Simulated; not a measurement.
This script for a single point in a Gaussian basis of CH10N2OSi2, SMILES C[Si](N)(N)O[SiH3] with the Python package of the program (0.2.0) holds a mistake.

`run_energy.py`:
```python
"""Electronic structure of the CH10N2OSi2 molecule."""

from pathlib import Path
import json

import dft
import numpy as np
import pandas as pd

GEOMETRY = """
C    -1.14660   -0.81040    1.30090
Si   -0.54240    0.07030   -0.17460
N    -1.38800    1.48370   -0.50540
N    -0.89840   -0.68250   -1.62770
O     1.03270    0.49890   -0.22200
Si    2.50830   -0.09700    0.23180
H    -2.22100   -1.01410    1.24350
H    -0.64360   -1.77400    1.43250
H    -0.97700   -0.23140    2.21450
H    -1.39150    2.06670    0.32780
H    -0.85050    2.01220   -1.18730
H    -1.89500   -0.55170   -1.78480
H    -0.44770   -0.16510   -2.37520
H     2.49490   -0.37380    1.68940
H     3.55460    0.91410   -0.05620
H     2.81120   -1.34570   -0.50730
"""

ch10n2osi2 = dft.Crystal.molecule()
for line in GEOMETRY.strip().splitlines():
    symbol, *xyz = line.split()
    ch10n2osi2 = ch10n2osi2.atom(symbol, [float(v) for v in xyz])

base = (
    ch10n2osi2.calculation()
    .basis(gaussian="def2-SVP")
    .functional("revpbe0")
    .forces()
    .orbitals()
)
res = base.run(outdir="tmp", threads=1, runs_dir="out")
summary = res.report

for key in ("converged", "free_energy_ev", "reference_energy_ev", "n_frozen", "n_occupied", "n_virtual"):
    print(f"{key:22s} {summary[key]}")

field = summary["mean_field"]
print("<S^2> =", round(abs(field["state"]["spin_squared"]), 4), " all-electron relativity setting:", field["relativity"])
print("passes:", field["passes"])
if "symmetry" in field:
    print("occupied orbitals by irrep:", field["symmetry"]["occupied"])

symbols = [site.symbol for site in ch10n2osi2.cartesian_sites]
print("forces (eV/A)")
for symbol, f in zip(symbols, summary["forces_ev_ang"]):
    print(f"  {symbol:2s} {f[0]:9.4f} {f[1]:9.4f} {f[2]:9.4f}")

charges = summary["charge_distribution"]
table = pd.DataFrame({"atom": symbols, "mulliken": charges["mulliken_charges_e"], "lowdin": charges["lowdin_charges_e"]})
print(table.round(3).to_string())
print("dipole (e A):", np.round(charges["dipole_moment_e_ang"], 4) + 0.0)

lines = Path(summary["orbitals_path"]).read_text().splitlines()
field_of = lambda key: [line.split("=")[1].strip() for line in lines if line.startswith(key)]
orbitals = [(27.211386 * float(e), s, float(n)) for e, s, n in zip(field_of("Ene="), field_of("Spin="), field_of("Occup="))]
homo = max(e for e, _, n in orbitals if n > 0.5)
lumo = min(e for e, _, n in orbitals if n < 0.5)
print(f"HOMO {homo:.3f} eV, LUMO {lumo:.3f} eV, gap {lumo - homo:.3f} eV")
with open("ch10n2osi2.json", "w") as handle:
    json.dump({k: summary[k] for k in ("free_energy_ev", "reference_energy_ev", "n_occupied", "n_virtual")}, handle, indent=1)
```

```console
$ python run_energy.py
Traceback (most recent call last):
  File "run_energy.py", line 41, in <module>
    res = base.run(outdir="tmp", threads=1, runs_dir="out")
TypeError: Calculation.run() got an unexpected keyword argument 'outdir'
```

Find the fault and give the corrected script.

The fault: run() has no such keyword. The correction:

`run_energy.py`:
```python
"""Electronic structure of the CH10N2OSi2 molecule."""

from pathlib import Path
import json

import dft
import numpy as np
import pandas as pd

GEOMETRY = """
C    -1.14660   -0.81040    1.30090
Si   -0.54240    0.07030   -0.17460
N    -1.38800    1.48370   -0.50540
N    -0.89840   -0.68250   -1.62770
O     1.03270    0.49890   -0.22200
Si    2.50830   -0.09700    0.23180
H    -2.22100   -1.01410    1.24350
H    -0.64360   -1.77400    1.43250
H    -0.97700   -0.23140    2.21450
H    -1.39150    2.06670    0.32780
H    -0.85050    2.01220   -1.18730
H    -1.89500   -0.55170   -1.78480
H    -0.44770   -0.16510   -2.37520
H     2.49490   -0.37380    1.68940
H     3.55460    0.91410   -0.05620
H     2.81120   -1.34570   -0.50730
"""

ch10n2osi2 = dft.Crystal.molecule()
for line in GEOMETRY.strip().splitlines():
    symbol, *xyz = line.split()
    ch10n2osi2 = ch10n2osi2.atom(symbol, [float(v) for v in xyz])

base = (
    ch10n2osi2.calculation()
    .basis(gaussian="def2-SVP")
    .functional("revpbe0")
    .forces()
    .orbitals()
)
res = base.run(threads=1, runs_dir="out")
summary = res.report

for key in ("converged", "free_energy_ev", "reference_energy_ev", "n_frozen", "n_occupied", "n_virtual"):
    print(f"{key:22s} {summary[key]}")

field = summary["mean_field"]
print("<S^2> =", round(abs(field["state"]["spin_squared"]), 4), " all-electron relativity setting:", field["relativity"])
print("passes:", field["passes"])
if "symmetry" in field:
    print("occupied orbitals by irrep:", field["symmetry"]["occupied"])

symbols = [site.symbol for site in ch10n2osi2.cartesian_sites]
print("forces (eV/A)")
for symbol, f in zip(symbols, summary["forces_ev_ang"]):
    print(f"  {symbol:2s} {f[0]:9.4f} {f[1]:9.4f} {f[2]:9.4f}")

charges = summary["charge_distribution"]
table = pd.DataFrame({"atom": symbols, "mulliken": charges["mulliken_charges_e"], "lowdin": charges["lowdin_charges_e"]})
print(table.round(3).to_string())
print("dipole (e A):", np.round(charges["dipole_moment_e_ang"], 4) + 0.0)

lines = Path(summary["orbitals_path"]).read_text().splitlines()
field_of = lambda key: [line.split("=")[1].strip() for line in lines if line.startswith(key)]
orbitals = [(27.211386 * float(e), s, float(n)) for e, s, n in zip(field_of("Ene="), field_of("Spin="), field_of("Occup="))]
homo = max(e for e, _, n in orbitals if n > 0.5)
lumo = min(e for e, _, n in orbitals if n < 0.5)
print(f"HOMO {homo:.3f} eV, LUMO {lumo:.3f} eV, gap {lumo - homo:.3f} eV")
with open("ch10n2osi2.json", "w") as handle:
    json.dump({k: summary[k] for k in ("free_energy_ev", "reference_energy_ev", "n_occupied", "n_virtual")}, handle, indent=1)
```

The mended script runs so:

Output of `python run_energy.py`:
```text
converged              True
free_energy_ev         -21970.109549002016
reference_energy_ev    -21970.109549002016
n_frozen               0
n_occupied             [33, 33]
n_virtual              [109, 109]
<S^2> = 0.0  all-electron relativity setting: none
passes: {'evaluations': 15, 'products': 12}
occupied orbitals by irrep: [{'A': 33}, {'A': 33}]
forces (eV/A)
  C     0.0470   -0.3251    0.7747
  Si   -0.3400   -0.0363   -0.2345
  N    -1.0832    2.4665    1.3172
  N    -0.1083   -2.1209   -1.9188
  O     1.4568   -0.1043    0.4011
  Si    0.1513    0.0364    0.0259
  H    -0.1926    0.0254   -0.1507
  H     0.1210   -0.2025    0.0016
  H     0.0425    0.1248    0.2331
  H    -0.3506    0.6149    0.0659
  H    -0.1372    0.1523   -0.2141
  H    -0.0442   -0.2567   -0.1426
  H     0.1685   -0.1936   -0.2644
  H     0.0747   -0.0932    0.2424
  H     0.0946    0.1195   -0.0514
  H     0.0996   -0.2071   -0.0854
   atom  mulliken  lowdin
0     C    -0.340  -0.101
1    Si     0.681  -0.073
2     N    -0.333   0.055
3     N    -0.333   0.063
4     O    -0.587  -0.041
5    Si     0.594   0.330
6     H     0.079   0.029
7     H     0.076   0.025
8     H     0.067   0.022
9     H     0.093  -0.008
10    H     0.106  -0.002
11    H     0.111  -0.004
12    H     0.099  -0.004
13    H    -0.109  -0.100
14    H    -0.104  -0.095
15    H    -0.099  -0.095
dipole (e A): [0.0215 0.1838 0.1899]
HOMO -6.741 eV, LUMO 0.769 eV, gap 7.511 eV
```

`ch10n2osi2.json`, as written:
```json
{
 "free_energy_ev": -21970.109549002016,
 "reference_energy_ev": -21970.109549002016,
 "n_occupied": [
  33,
  33
 ],
 "n_virtual": [
  109,
  109
 ]
}
```

Notes:
- Total energies depend on the basis set; only differences at equal settings carry meaning.
- The geometry is a force-field or estimated start, not a minimum of this method, and the basis set is short of its limit.
- The Löwdin charges here are taken after orthogonalising the functions within each atom; they differ from plain Löwdin charges, and their signs can be unphysical.
- Levels such as HOMO and LUMO are orbital energies: with these approximate functionals they aren't the ionisation energy and electron affinity, and their gap isn't the fundamental gap.
- Run time: 11 s on 1 thread of Arm Neoverse V1, on a shared host, peak memory 0.45 GiB.

(Lines on the test bed's own set-up are left out of the output.)
